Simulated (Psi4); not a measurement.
# OMP2/def2-TZVPP (density fitting for correlation) run of [GeH5]− (SMILES [H][Ge-]([H])([H])([H])[H])

Aim: the energy change on altering one bond length of [GeH5]− at OMP2/def2-TZVPP (density fitting for correlation), from 2 runs. 

Program for the calculation: Psi4 1.11.

## Step 1: Starting point

[GeH5]−: 6 atoms, total charge -1, spin state singlet. SMILES: `[H][Ge-]([H])([H])([H])[H]`. Geometry: a GFN2-xTB relaxation, a rough one for these elements and not checked as a minimum.

Bond lengths: Ge1–H2 1.762 Å, Ge1–H3 1.782 Å, Ge1–H4 1.515 Å, Ge1–H5 1.514 Å, Ge1–H6 1.514 Å. Angles: H2–Ge1–H3 179.8°, H2–Ge1–H4 90.4°, H2–Ge1–H5 90.0°, H2–Ge1–H6 90.3°, H3–Ge1–H4 89.6°, H3–Ge1–H5 89.8°, H3–Ge1–H6 89.8°, H4–Ge1–H5 120.0°, H4–Ge1–H6 120.0°, H5–Ge1–H6 120.0°.

## Step 2: A single-point energy at OMP2/def2-TZVPP (density fitting for correlation)

Input file calc.in:

```
memory 1.6 GB

molecule m {
  -1 1
  Ge     0.000170    -0.001050     0.006590
  H     -0.023480    -0.005740     1.768690
  H      0.022000     0.009450    -1.774870
  H      1.514900     0.010990     0.015670
  H     -0.767040     1.304120     0.000050
  H     -0.746540    -1.317780    -0.016130
  symmetry c1
  no_reorient
  no_com
}

set globals {
  basis def2-TZVPP
  puream true
  e_convergence 1e-09
  d_convergence 1e-08
  scf_type pk
  num_frozen_docc 9
}

energy('omp2')
```

Launch:

```sh
$ psi4 -n 1 calc.in calc.out
```

calc.out:

```text
[...]
  Running in c1 symmetry.
[...]
  Nuclear repulsion =   54.779714481381419
[...]
  Multiplicity = 1
[...]
  Nalpha       = 19
  Nbeta        = 19
[...]
    Number of basis functions: 118
[...]
   @RHF iter   1: -2076.65758573547237   -2.42086e+00   2.40798e-02 DIIS/ADIIS
[...]
   @RHF iter  10: -2078.17542912108320   -3.45608e-11   5.14252e-09 DIIS
[...]
    Orbital Energies [Eh]
    ---------------------
    Doubly Occupied:
       1A   -405.008101     2A    -51.913461     3A    -46.001595
       4A    -46.001387     5A    -46.001384     6A     -6.958046
       7A     -4.934839     8A     -4.934833     9A     -4.932883
      10A     -1.413008    11A     -1.408318    12A     -1.408310
      13A     -1.404633    14A     -1.404627    15A     -0.518682
      16A     -0.277468    17A     -0.277318    18A     -0.230122
      19A     -0.081214
[...]
  @RHF Final Energy: -2078.17542912108320
   => Energetics <=
    Nuclear Repulsion Energy =             54.7797144813814185
    One-Electron Energy =               -3015.6898293490316973
    Two-Electron Energy =                 882.7346857465672656
    Total Energy =                      -2078.1754291210831980
[...]
 Multipole Moments:
 ------------------------------------------------------------------------------------
     Multipole            Electronic (a.u.)      Nuclear  (a.u.)        Total (a.u.)
 ------------------------------------------------------------------------------------
 L = 1.  Multiply by 2.5417464519 to convert [e a0] to [Debye]
 Dipole X            :         -0.0101418            0.0099778           -0.0001640
 Dipole Y            :          0.0581165           -0.0615295           -0.0034130
 Dipole Z            :         -0.3363940            0.3860522            0.0496582
 Magnitude           :                                                    0.0497756
[...]
	Warning: cc_lambda option is changed to TRUE
	For this residual convergence, default PCG convergence is:     1.00e-07
[...]
	DF-MP2 Total Energy (a.u.)         : -2078.49090600306772
[...]
	DF-MP2 Total Energy (a.u.)         : -2078.50005633834644
[...]
	DF-OMP2 Total Energy (a.u.)        : -2078.50005633835417
[...]
```

Wall time 39 s (1 thread of Intel Xeon Platinum 8488C (Sapphire Rapids), shared host); peak memory 0.6 GiB.

## Step 3: The distorted shape at the same level

Input file run.py:

```python
import psi4

psi4.set_memory(1600000000)
psi4.set_num_threads(1)
psi4.core.set_output_file('geh5.out', False)

m = psi4.geometry("""
-1 1
Ge     1.69364814     2.98398715     0.06397668
H      1.64895612     2.97512434     3.39386308
H      1.73490086     3.00382928    -3.30249482
H      4.55607299     3.00673946     0.08113539
H      0.24383136     5.45040100     0.05161787
H     -1.41075614    -2.49024329    -0.03048128
units bohr
symmetry c1
""")

psi4.set_options({
    'reference': 'rhf',
    'puream': True,
    'e_convergence': 1e-09,
    'd_convergence': 1e-08,
    'scf_type': 'pk',
    'num_frozen_docc': 9,
})

result, w = psi4.energy('omp2/def2-TZVPP', return_wfn=True)
print(f'omp2/def2-TZVPP energy: {result:.10f} Eh')
```

Launch:

```sh
$ python run.py
```

geh5.out:

```text
[...]
  Running in c1 symmetry.
[...]
  Nuclear repulsion =   48.347981082465964
[...]
  Multiplicity = 1
[...]
  Nalpha       = 19
  Nbeta        = 19
[...]
    Number of basis functions: 118
[...]
   @RHF iter   1: -2076.43090641718345   -2.61953e+00   2.42396e-02 DIIS/ADIIS
[...]
   @RHF iter  11: -2078.06903723477899   -1.33696e-10   6.52267e-09 DIIS
[...]
    Orbital Energies [Eh]
    ---------------------
    Doubly Occupied:
       1A   -405.098251     2A    -52.002486     3A    -46.091767
       4A    -46.090019     5A    -46.089635     6A     -7.045008
       7A     -5.023552     8A     -5.020333     9A     -5.017819
      10A     -1.497232    11A     -1.496146    12A     -1.493865
      13A     -1.492822    14A     -1.487789    15A     -0.557690
      16A     -0.334347    17A     -0.300527    18A     -0.201549
      19A     -0.070262
[...]
  @RHF Final Energy: -2078.06903723477899
   => Energetics <=
    Nuclear Repulsion Energy =             48.3479810824659637
    One-Electron Energy =               -3000.0118384864344989
    Two-Electron Energy =                 873.5948201691895747
    Total Energy =                      -2078.0690372347789889
[...]
 Multipole Moments:
 ------------------------------------------------------------------------------------
     Multipole            Electronic (a.u.)      Nuclear  (a.u.)        Total (a.u.)
 ------------------------------------------------------------------------------------
 L = 1.  Multiply by 2.5417464519 to convert [e a0] to [Debye]
 Dipole X            :          2.7809843           -0.8946493            1.8863350
 Dipole Y            :          4.8931450           -1.5695536            3.3235913
 Dipole Z            :          0.1558692           -0.0666240            0.0892452
 Magnitude           :                                                    3.8226278
[...]
	Warning: cc_lambda option is changed to TRUE
	For this residual convergence, default PCG convergence is:     1.00e-07
[...]
	DF-MP2 Total Energy (a.u.)         : -2078.38212649623711
[...]
	DF-MP2 Total Energy (a.u.)         : -2078.39561314497905
[...]
	DF-OMP2 Total Energy (a.u.)        : -2078.39561314508410
[...]
```

On the terminal:

```text
omp2/def2-TZVPP energy: -2078.3956131451 Eh
```

It took 45 s on 1 thread of Intel Xeon Platinum 8488C (Sapphire Rapids), shared host; peak memory 0.59 GiB.

## Step 4: Outcome

Level: OMP2/def2-TZVPP (density fitting for correlation), 9 core orbitals frozen.

| quantity | value |
| --- | --- |
| first shape: total energy | -2078.50006 Eh |
| first shape: HOMO energy (Hartree–Fock orbitals) | -2.21 eV |
| first shape: LUMO energy (Hartree–Fock orbitals) | 8.63 eV |
| first shape: HOMO–LUMO gap (to an unbound level, set by the basis) | 10.84 eV |
| first shape: correlation energy (9 core orbitals frozen) | -324.6 mEh |
| distorted shape: total energy | -2078.39561 Eh |
| distorted shape: HOMO energy (Hartree–Fock orbitals) | -1.91 eV |
| distorted shape: LUMO energy (Hartree–Fock orbitals) | 4.84 eV |
| distorted shape: HOMO–LUMO gap (to an unbound level, set by the basis) | 6.75 eV |
| distorted shape: correlation energy (9 core orbitals frozen) | -326.6 mEh |
| energy change with the Ge1–H6 bond stretched from 1.514 to 3.331 Å | 2.842 eV |

In words: With the Ge1–H6 bond stretched from 1.514 to 3.331 Å the energy rises by 2.84 eV (274 kJ/mol). The first shape isn't relaxed at this level, so the change isn't measured from a minimum.
